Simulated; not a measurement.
# In started on a Cu site and In started on a Cu site in zincblende CuI, 64 atoms, charge 0, part 2 of 2

PAW. The steps go on from the part before.

## (3) r²SCAN on the final geometry

The input, in.yaml:

```yaml
crystal:
  lattice:
    - [11.881670, 0.000000, 0.000000]
    - [0.000000, 11.881670, 0.000000]
    - [0.000000, 0.000000, 11.881670]
  atoms:
    - { symbol: Cu, position: [0.005990, 0.998378, 0.998528] }
    - { symbol: Cu, position: [0.001229, 0.998769, 0.509317] }
    - { symbol: Cu, position: [0.001226, 0.509167, 0.998918] }
    - { symbol: Cu, position: [0.505992, 0.998375, 0.998530] }
    - { symbol: Cu, position: [0.501223, 0.998768, 0.509315] }
    - { symbol: Cu, position: [0.501221, 0.509170, 0.998917] }
    - { symbol: Cu, position: [0.253407, 0.251102, 0.004511] }
    - { symbol: Cu, position: [0.265134, 0.244761, 0.515811] }
    - { symbol: Cu, position: [0.251440, 0.754940, 0.001679] }
    - { symbol: Cu, position: [0.237684, 0.757086, 0.514672] }
    - { symbol: Cu, position: [0.753406, 0.251100, 0.004507] }
    - { symbol: Cu, position: [0.765139, 0.244755, 0.515814] }
    - { symbol: Cu, position: [0.751442, 0.754943, 0.001679] }
    - { symbol: Cu, position: [0.737683, 0.757087, 0.514672] }
    - { symbol: Cu, position: [0.253406, 0.004363, 0.251250] }
    - { symbol: Cu, position: [0.251444, 0.001533, 0.755093] }
    - { symbol: Cu, position: [0.265127, 0.515663, 0.244917] }
    - { symbol: Cu, position: [0.237683, 0.514519, 0.757232] }
    - { symbol: Cu, position: [0.753412, 0.004362, 0.251256] }
    - { symbol: Cu, position: [0.751440, 0.001532, 0.755086] }
    - { symbol: Cu, position: [0.765132, 0.515672, 0.244894] }
    - { symbol: Cu, position: [0.737695, 0.514518, 0.757231] }
    - { symbol: Cu, position: [0.002412, 0.251470, 0.251619] }
    - { symbol: Cu, position: [0.009795, 0.244913, 0.766934] }
    - { symbol: Cu, position: [0.009794, 0.766792, 0.245059] }
    - { symbol: Cu, position: [0.004080, 0.745767, 0.745915] }
    - { symbol: Cu, position: [0.502404, 0.251459, 0.251605] }
    - { symbol: Cu, position: [0.509787, 0.244919, 0.766933] }
    - { symbol: Cu, position: [0.509787, 0.766790, 0.245067] }
    - { symbol: Cu, position: [0.504079, 0.745764, 0.745913] }
    - { symbol: In, position: [0.922460, 0.416708, 0.416871] }
    - { symbol: In, position: [0.422374, 0.416713, 0.416883] }
    - { symbol: I, position: [0.126529, 0.123879, 0.124027] }
    - { symbol: I, position: [0.125273, 0.125345, 0.630708] }
    - { symbol: I, position: [0.125273, 0.630556, 0.125493] }
    - { symbol: I, position: [0.114721, 0.616148, 0.616298] }
    - { symbol: I, position: [0.626536, 0.123878, 0.124028] }
    - { symbol: I, position: [0.625265, 0.125343, 0.630705] }
    - { symbol: I, position: [0.625265, 0.630566, 0.125490] }
    - { symbol: I, position: [0.614726, 0.616149, 0.616304] }
    - { symbol: I, position: [0.382329, 0.378378, 0.121053] }
    - { symbol: I, position: [0.364622, 0.365420, 0.663453] }
    - { symbol: I, position: [0.375444, 0.881806, 0.122293] }
    - { symbol: I, position: [0.374130, 0.875830, 0.630428] }
    - { symbol: I, position: [0.882334, 0.378371, 0.121051] }
    - { symbol: I, position: [0.864642, 0.365425, 0.663443] }
    - { symbol: I, position: [0.875445, 0.881809, 0.122295] }
    - { symbol: I, position: [0.874131, 0.875829, 0.630429] }
    - { symbol: I, position: [0.382331, 0.120903, 0.378524] }
    - { symbol: I, position: [0.375449, 0.122142, 0.881959] }
    - { symbol: I, position: [0.364619, 0.663318, 0.365568] }
    - { symbol: I, position: [0.374126, 0.630280, 0.875976] }
    - { symbol: I, position: [0.882338, 0.120904, 0.378523] }
    - { symbol: I, position: [0.875450, 0.122139, 0.881959] }
    - { symbol: I, position: [0.864618, 0.663328, 0.365559] }
    - { symbol: I, position: [0.874131, 0.630283, 0.875978] }
    - { symbol: I, position: [0.163857, 0.356857, 0.357012] }
    - { symbol: I, position: [0.126951, 0.378505, 0.885021] }
    - { symbol: I, position: [0.126955, 0.884869, 0.378654] }
    - { symbol: I, position: [0.124869, 0.872443, 0.872592] }
    - { symbol: I, position: [0.663880, 0.356837, 0.356983] }
    - { symbol: I, position: [0.626945, 0.378508, 0.885023] }
    - { symbol: I, position: [0.626953, 0.884869, 0.378655] }
    - { symbol: I, position: [0.624868, 0.872442, 0.872588] }
  symmetry: { detect: false }
kpoints:
  mp_grid: { grid: [1, 1, 1], shift: [0.25, 0.25, 0.25] }
hamiltonian:
  xc: r2scan
scf:
  occupations: { method: fermi_dirac, width: 0.01 }
output:
  forces: true
  eigenvalues: true
  populations: true
  eigenstates: { kpoints: [[0.25, 0.25, 0.25]], e_range: [-6.0, 6.0], localisation: true }
```

Started as:

```bash
$ dft run in.yaml --threads 4 --pin off --max-ram 42750MiB --runs-dir r --events-out ev --progress --plain --backend cuda --devices 0, --max-vram 37GiB
```

Output:

```text
Pseudopotentials: kind: paw
Functional definition: r2SCAN
  parameter k0 = 0.174
  parameter k1 = 0.065
  parameter a1 = 4.9479
  exchange = r2scan_x(k0 = k0, k1 = k1, a1 = a1)
  correlation = r2scan_c
Crystal: 64 atoms, lattice volume = 1677.384 Å³
Basis set: ecut = 500 eV, 42691 PW (Γ), exchange–correlation on 360×360×360 points (64 copies of the dense FFT grid, shifted against one another)
Bands: 684, of which v1, the nominal top of the filled ones, is band 570 counted from 1 (569 counted from 0)
Symmetry: 1 space group operations
k-points: 1
Non-local potential: Cu, projectors of the file, l = 0: 3, l = 1: 2, l = 2: 3, l = 3: 1
Non-local potential: In, projectors of the file, l = 0: 2, l = 1: 2, l = 2: 2, l = 3: 2
Non-local potential: I, projectors of the file, l = 0: 2, l = 1: 2, l = 2: 2, l = 3: 2
PAW form: soft (Blöchl's): semilocal exchange-correlation on the pseudo side does not see the compensation charge
PAW frozen core: Cu, regenerated for the run's functional (the file was generated under x = pbe(κ = 0.804, μ = 0.2195149727645171), c = pbe(β = 0.06672455060314922))
PAW frozen core: In, regenerated for the run's functional (the file was generated under x = pbe(κ = 0.804, μ = 0.2195149727645171), c = pbe(β = 0.06672455060314922))
PAW frozen core: I, regenerated for the run's functional (the file was generated under x = pbe(κ = 0.804, μ = 0.2195149727645171), c = pbe(β = 0.06672455060314922))
PAW one-centre angular grid: Cu, 590 points (default); XC on 160 Gauss nodes
PAW one-centre angular grid: In, 590 points (default); XC on 289 of its mesh's 2783 points in the sphere
PAW one-centre angular grid: I, 590 points (default); XC on 160 Gauss nodes
Initial density: superposition of atomic densities (neutral atoms: chi_scale 0, normalization atom), corrected by the library's trained network
Initial wavefunctions: pseudopotential atomic-orbital guess
Functional: x = r2scan, c = r2scan; τ floored in thin density (d = 2e-4 eV/Å³)
SCF iter   1: F=—  HF=-451068.565989 eV  |F-HF|=—  |Δ(HF+E_count)|=         —  Δρ=2.27e-2  dr2=5.20e0  dr2_τ=4.11e-2  ethr=1.77e-3  ⟨swp⟩=7.0  Hψ=2804  notcnv=0  defer=49
preconditioner: auto → Resta (q_TF=auto, 2.558 Å⁻¹)  ε∞=5.7  [insulator: Δε(μ)=2.280 eV  Ē_g=10.022 eV  σ=0.010 eV  W_gap=1.00  n_scr=460 (ndim 8)  ℏωp=21.8 eV  f_vac=0.150  D(μ)=0.00/eV (n_scr^D=0)  ε∞_Penn≈5.7]
SCF iter   2: F=—  HF=-451068.459461 eV  |F-HF|=—  |Δ(HF+E_count)|=   1.07e-1  Δρ=1.13e-2  dr2=1.13e0  dr2_τ=4.15e-2  ethr=4.57e-4  ⟨swp⟩=3.0  Hψ=1365  notcnv=0  defer=110
SCF iter   3: F=—  HF=-451067.903933 eV  |F-HF|=—  |Δ(HF+E_count)|=   5.56e-1  Δρ=5.00e-3  dr2=2.77e-1  dr2_τ=2.18e-3  ethr=9.89e-5  ⟨swp⟩=2.0  Hψ=1148  notcnv=0  defer=110
SCF iter   4: F=—  HF=-451067.850802 eV  |F-HF|=—  |Δ(HF+E_count)|=   5.31e-2  Δρ=7.31e-4  dr2=6.71e-3  dr2_τ=3.66e-4  ethr=2.43e-5  ⟨swp⟩=2.0  Hψ=942  notcnv=0  defer=110
SCF iter   5: F=—  HF=-451067.862402 eV  |F-HF|=—  |Δ(HF+E_count)|=   1.16e-2  Δρ=8.21e-4  dr2=7.09e-3  dr2_τ=7.53e-5  ethr=5.89e-7  ⟨swp⟩=2.0  Hψ=1148  notcnv=0  defer=110
SCF iter   6: F=—  HF=-451067.868162 eV  |F-HF|=—  |Δ(HF+E_count)|=   5.76e-3  Δρ=2.03e-4  dr2=7.85e-4  dr2_τ=1.57e-5  ethr=5.89e-7  ⟨swp⟩=2.0  Hψ=1148  notcnv=0  defer=110
SCF iter   7: F=—  HF=-451067.855504 eV  |F-HF|=—  |Δ(HF+E_count)|=   1.27e-2  Δρ=1.05e-4  dr2=1.43e-4  dr2_τ=2.19e-6  ethr=6.89e-8  ⟨swp⟩=2.0  Hψ=864  notcnv=0  defer=110
SCF iter   8: F=—  HF=-451067.864748 eV  |F-HF|=—  |Δ(HF+E_count)|=   9.24e-3  Δρ=1.21e-4  dr2=1.51e-4  dr2_τ=9.81e-7  ethr=1.25e-8  ⟨swp⟩=3.0  Hψ=1145  notcnv=0  defer=110
SCF iter   9: F=—  HF=-451067.864710 eV  |F-HF|=—  |Δ(HF+E_count)|=   3.84e-5  Δρ=1.36e-5  dr2=4.19e-6  dr2_τ=1.14e-7  ethr=1.25e-8  ⟨swp⟩=2.0  Hψ=1138  notcnv=0  defer=110
SCF iter  10: F=—  HF=-451067.864713 eV  |F-HF|=—  |Δ(HF+E_count)|=   2.82e-6  Δρ=7.13e-6  dr2=6.60e-7  dr2_τ=1.15e-8  ethr=3.67e-10  ⟨swp⟩=2.0  Hψ=864  notcnv=0  defer=110
SCF iter  11: F=—  HF=-451067.864713 eV  |F-HF|=—  |Δ(HF+E_count)|=   4.90e-7  Δρ=1.08e-5  dr2=1.22e-6  dr2_τ=8.29e-9  ethr=5.79e-11  ⟨swp⟩=2.0  Hψ=1144  notcnv=0  defer=110
SCF iter  12: F=-451067.864713 eV  HF=-451067.864713 eV  |F-HF|=1.21e-8  |Δ(HF+E_count)|=   3.01e-7  Δρ=1.77e-6  dr2=5.43e-8  dr2_τ=8.05e-10  ethr=8.77e-12  ⟨swp⟩=14.0  Hψ=4439  notcnv=0
SCF 1 converged in 12 iterations: F = -451067.864713 eV  dr2 = 5.43e-8
NSCF: frozen V_eff on 1 k-points
SCF converged after 12 iterations
Free energy (F): -451067.864713 eV
Harris-Foulkes:  -451067.864713 eV  (|F-HF|=1.21e-8)
Internal energy: -451067.864713 eV  (E = F + TS)
E sigma→0 (E₀):  -451067.864713 eV
Fermi energy:    10.144868 eV
--- Per-component energies (eV) ---
  E_band       = -27127.074994
  E_kinetic    = 15572.194022
  E_local      = -234224.490650  (includes V_loc(G=0)·N_el)
  E_nonlocal   = 10142.089025
  E_hartree    = 109475.321655
  E_xc         = -6737.579409
  E_vxc        = -8342.597279  (∫ρ·V_xc dr)
  E_paw        = -213939.025565  (= ΣΔE_a)
  E_vpaw       = -29755.684725  (= ΣTr[D̂ρ^β])
  E_aug_tail   = 0.003533  (compensation charges beyond the density's cutoff)
  E_vtau       = 530.791466  (kinetic-family band-sum trace: ∫τ·v_τ [+ j·A + Jᵃ·Aᵃ] dr)
  E_ewald      = -131351.612871
  E_core_change = -4.764452  (= ΣΔE_core)
  E_smearing   = -0.000000  (= −TS)
  E_closure    = -0.000000  (closes the sum)
  Σ components = -451067.864713   (vs F -451067.864713, Δ=0.00e0)
--- Forces (eV/Å), atoms counted from 1 ---
  atom   1  Cu     0.01463348    -0.00286103    -0.00254567
  atom   2  Cu    -0.00132753    -0.00852573     0.01520854
  atom   3  Cu    -0.00143929     0.01530352    -0.00840439
  atom   4  Cu     0.01469982    -0.00263202    -0.00260163
  atom   5  Cu    -0.00122667    -0.00853116     0.01513227
  atom   6  Cu    -0.00132897     0.01541016    -0.00829317
  atom   7  Cu    -0.00081612    -0.00062568     0.00063407
  atom   8  Cu    -0.01414796    -0.02587567     0.02057874
  atom   9  Cu     0.00400913     0.00225772     0.00435560
  atom  10  Cu    -0.01549745    -0.00352603     0.02377434
  atom  11  Cu    -0.00081948    -0.00050181     0.00059428
  atom  12  Cu    -0.01430723    -0.02523260     0.02039584
  atom  13  Cu     0.00395065     0.00229876     0.00432752
  atom  14  Cu    -0.01538930    -0.00362679     0.02374247
  atom  15  Cu    -0.00087680     0.00061511    -0.00061102
  atom  16  Cu     0.00397675     0.00423202     0.00218803
  atom  17  Cu    -0.01377955     0.02060314    -0.02558425
  atom  18  Cu    -0.01547325     0.02363841    -0.00339302
  atom  19  Cu    -0.00105892     0.00066281    -0.00064661
  atom  20  Cu     0.00403212     0.00438874     0.00232852
  atom  21  Cu    -0.01376968     0.02034075    -0.02473335
  atom  22  Cu    -0.01550891     0.02331038    -0.00334849
  atom  23  Cu    -0.01100552    -0.00898310    -0.00907964
  atom  24  Cu     0.02024404    -0.00754070     0.00101565
  atom  25  Cu     0.02066550     0.00068441    -0.00752952
  atom  26  Cu     0.00687395    -0.00336681    -0.00338869
  atom  27  Cu    -0.01063667    -0.00820063    -0.00819195
  atom  28  Cu     0.02064370    -0.00769652     0.00092859
  atom  29  Cu     0.02068766     0.00082451    -0.00762626
  atom  30  Cu     0.00679512    -0.00331527    -0.00330830
  atom  31  In     0.03396467     0.05181301     0.04941293
  atom  32  In     0.04052399     0.04987547     0.04828247
  atom  33  I     -0.00163129    -0.01208098    -0.01203600
  atom  34  I     -0.02643094     0.01589259    -0.01860854
  atom  35  I     -0.02676316    -0.01843663     0.01614968
  atom  36  I     -0.06107951    -0.10356318    -0.10376569
  atom  37  I     -0.00202377    -0.01262883    -0.01240833
  atom  38  I     -0.02606276     0.01649201    -0.01843239
  atom  39  I     -0.02652286    -0.01874999     0.01605944
  atom  40  I     -0.06105200    -0.10380468    -0.10397038
  atom  41  I      0.01742807    -0.01023327    -0.03945075
  atom  42  I      0.05292201     0.05865810     0.00089954
  atom  43  I     -0.01018390     0.00512063    -0.01141190
  atom  44  I      0.00014697     0.00260288     0.00419225
  atom  45  I      0.01759374    -0.00987847    -0.03988707
  atom  46  I      0.05237502     0.05846971     0.00065859
  atom  47  I     -0.01011149     0.00499365    -0.01169980
  atom  48  I      0.00028656     0.00281993     0.00395662
  atom  49  I      0.01749989    -0.03965964    -0.01036202
  atom  50  I     -0.01021526    -0.01102692     0.00488018
  atom  51  I      0.05314896    -0.00091244     0.05872577
  atom  52  I      0.00027915     0.00402170     0.00253549
  atom  53  I      0.01767093    -0.03998897    -0.00994245
  atom  54  I     -0.01052583    -0.01077385     0.00427440
  atom  55  I      0.05308425    -0.00231610     0.05878754
  atom  56  I      0.00029591     0.00376842     0.00279395
  atom  57  I     -0.01781934     0.04807969     0.04791457
  atom  58  I     -0.00662013    -0.00155641     0.01242144
  atom  59  I     -0.00694135     0.01285034    -0.00147033
  atom  60  I     -0.00590263    -0.00714157    -0.00721422
  atom  61  I     -0.02120180     0.04953375     0.04938050
  atom  62  I     -0.00600936    -0.00162134     0.01200309
  atom  63  I     -0.00700030     0.01298526    -0.00148305
  atom  64  I     -0.00589504    -0.00710471    -0.00707657
  max |Σ_I F_I| component: 3.00e-5 eV/Å
--- Band table (eV) ---
  k-point 0: bands = [... 558 lower levels ..., "8.3097", "8.3541", "8.3613", "8.4198", "8.4525", "8.5216", "8.5452", "8.5611", "8.7373", "8.8371", "8.8429", "9.0188", "11.2716", "11.2987", "11.6453", "11.6738", "11.8505", "11.8833", "12.0141", "12.0809", "12.0847", "12.2271", "12.2355", "12.3035", ... 102 higher levels ...]
--- Löwdin populations: 64 sites ---
  site symbol       q [e]
     0     Cu     18.5221
     1     Cu     18.5213
     2     Cu     18.5213
     3     Cu     18.5221
     4     Cu     18.5213
     5     Cu     18.5213
     6     Cu     18.5211
     7     Cu     18.4893
     8     Cu     18.5231
     9     Cu     18.5223
    10     Cu     18.5210
    11     Cu     18.4893
    12     Cu     18.5231
    13     Cu     18.5223
    14     Cu     18.5210
    15     Cu     18.5231
    16     Cu     18.4893
    17     Cu     18.5223
    18     Cu     18.5210
    19     Cu     18.5231
    20     Cu     18.4893
    21     Cu     18.5223
    22     Cu     18.4882
    23     Cu     18.5189
    24     Cu     18.5189
    25     Cu     18.5243
    26     Cu     18.4882
    27     Cu     18.5189
    28     Cu     18.5189
    29     Cu     18.5243
    30     In     13.2059
    31     In     13.2060
    32      I     17.2889
    33      I     17.2759
    34      I     17.2759
    35      I     17.3004
    36      I     17.2889
    37      I     17.2759
    38      I     17.2759
    39      I     17.3004
    40      I     17.2367
    41      I     17.2243
    42      I     17.2892
    43      I     17.2865
    44      I     17.2367
    45      I     17.2244
    46      I     17.2892
    47      I     17.2865
    48      I     17.2366
    49      I     17.2892
    50      I     17.2244
    51      I     17.2865
    52      I     17.2366
    53      I     17.2892
    54      I     17.2246
    55      I     17.2865
    56      I     17.1539
    57      I     17.2875
    58      I     17.2875
    59      I     17.2889
    60      I     17.1545
    61      I     17.2875
    62      I     17.2875
    63      I     17.2889
  spilling = 0.004973 (of n_electrons = 1140.000000)
```

Run time: 13 s. Hardware: 1 × NVIDIA H100 80GB HBM3 with 4 threads of AMD EPYC 7R13, shared host; peak host memory 4.4 GiB.

Spacing of the frontier levels at the single k point (¼, ¼, ¼): 2.25 eV (9.019 to 11.272 eV).

The states next to the gap (eigenstates.tsv), from the top filled level:

```
level (eV)  spin  filling  atoms sharing it  main element  its share  largest atom
     -0.28  both     2.00              38.1            Cu       0.50             –
     -0.18  both     2.00              54.7            Cu       0.62             –
     -0.18  both     2.00              54.1            Cu       0.62             –
      0.00  both     2.00              14.1             I       0.41   In31 (0.15)
      2.25  both     0.00              15.9             I       0.37   In31 (0.14)
      2.28  both     0.00              21.1            Cu       0.38   In32 (0.12)
      2.63  both     0.00              20.1             I       0.40   In31 (0.12)
      2.66  both     0.00              47.7            Cu       0.52             –
```

On these atoms r²SCAN leaves forces up to 0.16 eV/Å (on I40), as they were relaxed at another level of theory (and may have been on other k points).

## (4) What came out

What follows sums up all 2 parts.

| level | time | top filled to lowest empty (eV) |
| --- | --- | --- |
| PBEsol, relaxation | 30 s (GPU) | 1.94 |
| r²SCAN | 13 s (GPU) | 2.25 |

```
     quantity                              value
   relaxation  13 recorded steps, 8.20 eV gained
largest shift     1.70 Å (In32 and others alike)
```

**What this shows.** The relaxation lowers the energy by 8.20 eV; the largest shift is 1.70 Å (In32 and others alike). Spin–orbit coupling is left out, which matters for the band edges of the heavier elements here.
